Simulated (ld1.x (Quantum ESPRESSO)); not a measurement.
# A TM potential for Nd, from input to tests

Aim: build the potential from the settings below, then test how well it stands in for the atom: other configurations, scattering, ghost states and the plane-wave cutoff that it needs.

Method: ld1.x (Quantum ESPRESSO) 7.5, LDA (PW92), scalar-relativistic.

**1. Settings**

The settings as typed:

- element: neodymium (Nd, Z = 60)
- type: norm-conserving Troullier–Martins (Kleinman–Bylander form)
- frozen core: [Xe]
- valence charge: 6
- reference configuration: 4f4 5d1 6s1 6p0
- partial waves: 6s (bound): rc 2.75 bohr; 6p (bound, empty): rc 3.70 bohr; 5d (bound): rc 3.85 bohr; 4f (bound): rc 0.85 bohr
- local potential: all-electron potential smoothed inside 1.70 bohr (lloc = -1)
- core correction: a·sin(br)/r model core inside 0.45 bohr

The nodes and maxima of the atom's own shells, from an earlier all-electron run, set the scale for the radii.

All-electron outer shells of the reference configuration (LDA (PW92), scalar-relativistic, ld1.x):

```
shell  level (eV)  outermost node (bohr)  outermost maximum (bohr)
   5s      -39.40                   0.72                      1.32
   5p      -21.05                   0.77                      1.50
   6s       -3.25                   1.78                      3.78
   5d       -1.41                   0.88                      2.32
   6p       -1.10                   2.15                      5.30
   4f       -0.86                      –                      0.67
```

**2. Generation**

Nd.in

```
 &input
   title='Nd', zed=60., rel=1, dft='PW', iswitch=3,
   config='[Xe] 4f4 5d1 6s1 6p0',
   nld=4, rlderiv=4.20, eminld=-2.0, emaxld=5.0, deld=0.02
 /
 &inputp
   pseudotype=2, tm=.true., lloc=-1, rcloc=1.70,
   nlcc=.true., rcore=0.45,
   file_pseudopw='Nd.UPF', file_wfcaegen='ae.wfc', file_wfcncgen='nc.wfc', file_beta='beta', file_chi='chi'
 /
4
6S  1  0   1.00   0.00  2.75  2.75  0.0
6P  2  1   0.00   0.00  3.70  3.70  0.0
5D  3  2   1.00   0.00  3.85  3.85  0.0
4F  4  3   4.00   0.00  0.85  0.85  0.0
 &test
   configts(1)='4f4 5d1 6s1 6p0'
 /
```

Command:

```sh
$ ld1.x < Nd.in > Nd.out
```

What the program wrote to Nd.out (without the banner and most projector matrices):

```text
     Program LD1 v.7.5
     --------------------------- All-electron run ----------------------------

     Nd
     scalar relativistic calculation

     atomic number is 60.00
     dft =PW   lsd =0 sic =0 latt =0  beta=0.20 tr2=1.0E-14
     Exchange-correlation= PW
                           (   1   4   0   0   0   0   0)
     mesh =1257 r(mesh) = 100.04854 a.u. xmin = -7.00 dx = 0.01250
     1 Ry =  13.60569312 eV, c = 137.03599908

     n l     nl                  e(Ry)          e(Ha)          e(eV)
     1 0     1S 1( 2.00)     -3186.8578     -1593.4289    -43359.4098
     2 0     2S 1( 2.00)      -515.4642      -257.7321     -7013.2482
     2 1     2P 1( 6.00)      -461.0019      -230.5009     -6272.2498
     3 0     3S 1( 2.00)      -111.7353       -55.8677     -1520.2366
     3 1     3P 1( 6.00)       -94.5587       -47.2793     -1286.5362
     4 0     4S 1( 2.00)       -22.1245       -11.0622      -301.0189
     4 1     4P 1( 6.00)       -16.4940        -8.2470      -224.4118
     3 2     3D 1(10.00)       -70.6705       -35.3353      -961.5217
     5 0     5S 1( 2.00)        -2.8955        -1.4478       -39.3955
     5 1     5P 1( 6.00)        -1.5469        -0.7734       -21.0464
     4 2     4D 1(10.00)        -8.4890        -4.2445      -115.4988
     4 3     4F 1( 4.00)        -0.0632        -0.0316        -0.8592
     5 2     5D 1( 1.00)        -0.1037        -0.0518        -1.4107
     6 0     6S 1( 1.00)        -0.2386        -0.1193        -3.2465
     6 1     6P 1( 0.00)        -0.0807        -0.0404        -1.0980

     final scf error:  4.7E-15 reached in  32 iterations

     Etot =  -19234.068266 Ry,   -9617.034133 Ha, -261692.830331 eV

     Ekin =   20467.176547 Ry,   10233.588274 Ha,  278470.123193 eV
     Encl =  -46733.507206 Ry,  -23366.753603 Ha, -635841.757606 eV
     Eh   =    7462.778508 Ry,    3731.389254 Ha,  101536.274219 eV
     Exc  =    -430.516114 Ry,    -215.258057 Ha,   -5857.470137 eV

     normalization and overlap integrals

     s(1S/1S) =  1.000000  <r> =   0.0236  <r2> =    0.0008  r(max) =   0.0151
     s(2S/2S) =  1.000000  <r> =   0.1010  <r2> =    0.0120  r(max) =   0.0857
     s(2P/2P) =  1.000000  <r> =   0.0888  <r2> =    0.0096  r(max) =   0.0693
     s(3S/3S) =  1.000000  <r> =   0.2667  <r2> =    0.0812  r(max) =   0.2449
     s(3P/3P) =  1.000000  <r> =   0.2647  <r2> =    0.0812  r(max) =   0.2389
     s(4S/4S) =  1.000000  <r> =   0.6076  <r2> =    0.4167  r(max) =   0.5659
     s(4P/4P) =  1.000000  <r> =   0.6434  <r2> =    0.4710  r(max) =   0.5875
     s(3D/3D) =  1.000000  <r> =   0.2418  <r2> =    0.0689  r(max) =   0.1956
     s(5S/5S) =  1.000000  <r> =   1.4733  <r2> =    2.4456  r(max) =   1.3240
     s(5P/5P) =  1.000000  <r> =   1.7391  <r2> =    3.4478  r(max) =   1.5003
     s(4D/4D) =  1.000000  <r> =   0.7073  <r2> =    0.5808  r(max) =   0.6176
     s(4F/4F) =  1.000005  <r> =   1.1541  <r2> =    1.9999  r(max) =   0.6657
     s(5D/5D) =  1.000000  <r> =   3.6152  <r2> =   16.6126  r(max) =   2.3237
     s(6S/6S) =  1.000000  <r> =   4.5352  <r2> =   23.4440  r(max) =   3.7835
     s(6P/6P) =  1.000000  <r> =   6.4466  <r2> =   47.8520  r(max) =   5.3024

     ------------------------ End of All-electron run ------------------------

     --------------------- Generating NC pseudopotential ---------------------

      Generating local potential from pseudized AE potential:
      Matching radius rcloc =   1.7000

      Local pseudo, rcloc= 1.700 Estimated cut-off energy=     8.64 Ry

      Computing core charge for nlcc:

       r > 0.45 : true rho core
       r < 0.45 : rho core = a sin(br)/r    a=  74.22  b=   3.85

      Integrated core pseudo-charge :  30.26

      Wfc   6S  rcut= 2.734  Using Troullier-Martins method

      Wfc   6P  rcut= 3.690  Using Troullier-Martins method

      Wfc   5D  rcut= 3.879  Using Troullier-Martins method

      Wfc   4F  rcut= 0.844  Using Troullier-Martins method

     ------------------- End of pseudopotential generation -------------------

     [... the all-electron block is printed once more ...]


     Computing logarithmic derivative in   4.20774
     Computing logarithmic derivative in   4.20774
     Computing the partial wave expansion
     R is outside the sphere for l=    0 j= 0.00
     R is outside the sphere for l=    1 j= 0.00
     R is outside the sphere for l=    2 j= 0.00
     R is outside the sphere for l=    3 j= 0.00

     ---------------------- Testing the pseudopotential ----------------------

     Nd
     scalar relativistic calculation

     atomic number is 60.00   valence charge is  6.00
     dft =PW   lsd =0 sic =0 latt =0  beta=0.20 tr2=1.0E-14
     mesh =1257 r(mesh) = 100.04854 xmin = -7.00 dx = 0.01250

     n l     nl             e AE (Ry)        e PS (Ry)    De AE-PS (Ry)
     4 3     4F   1( 4.00)       -0.06315       -0.06274       -0.00041
     3 2     5D   1( 1.00)       -0.10369       -0.10369        0.00000
     1 0     6S   1( 1.00)       -0.23862       -0.23862       -0.00000
     2 1     6P   1( 0.00)       -0.08070       -0.08070       -0.00000

     eps = 5.1E-15  iter =  9

     Etot =  -19234.068266 Ry,   -9617.034133 Ha, -261692.830331 eV
     Etotps =   -95.184112 Ry,     -47.592056 Ha,   -1295.045818 eV

     Ekin =     103.284204 Ry,      51.642102 Ha,    1405.253184 eV
     Encl =     -69.440379 Ry,     -34.720190 Ha,    -944.784488 eV
     Ehrt =      19.107579 Ry,       9.553790 Ha,     259.971858 eV
     Ecxc =     -87.440016 Ry,     -43.720008 Ha,   -1189.682027 eV
     (Ecc =     -75.809517 Ry,     -37.904759 Ha,   -1031.441027 eV)
     Epseu=     -60.695500 Ry,     -30.347750 Ha,    -825.804345 eV

     ---------------------- End of pseudopotential test ----------------------
```

Wall time 3.6 s (1 thread of Neoverse-V1, shared host). (Generation and the later configuration tests together.)

All-electron and pseudo partial waves u(r) = r·R(r), from the program's wave files:

```
r (bohr)    6s AE   6s PS   4f AE   4f PS
   0.192  -0.1016  0.0487  0.2441  0.1178
   0.385   0.1072  0.0913  0.7248  0.7186
   0.578   0.1089  0.1224  0.9326  0.9637
   0.770  -0.0646  0.1396  0.9297  0.9300
   0.962  -0.2000  0.1445  0.8438  0.8438
   1.155  -0.2421  0.1420  0.7366  0.7366
   1.348  -0.2070  0.1385  0.6333  0.6333
   1.540  -0.1264  0.1396  0.5422  0.5422
   1.732  -0.0253  0.1503  0.4645  0.4645
   1.925   0.0798  0.1749  0.3988  0.3988
   2.118   0.1783  0.2166  0.3441  0.3441
   2.310   0.2648  0.2739  0.2986  0.2986
   2.502   0.3378  0.3385  0.2607  0.2607
   2.695   0.3974  0.3974  0.2287  0.2287
   2.888   0.4439  0.4439  0.2018  0.2018
   3.080   0.4784  0.4784  0.1791  0.1791
   3.272   0.5028  0.5028  0.1598  0.1598
   3.465   0.5184  0.5184  0.1431  0.1431
   3.658   0.5263  0.5263  0.1288  0.1288
   3.850   0.5279  0.5279  0.1165  0.1165
   4.043   0.5242  0.5242  0.1057  0.1057
   4.235   0.5163  0.5163  0.0963  0.0963
   4.428   0.5047  0.5047  0.0879  0.0879
   4.620   0.4905  0.4905  0.0805  0.0805
   4.812   0.4742  0.4742  0.0739  0.0739
   5.005   0.4561  0.4561  0.0680  0.0680
```

[end of part 1 of 2]
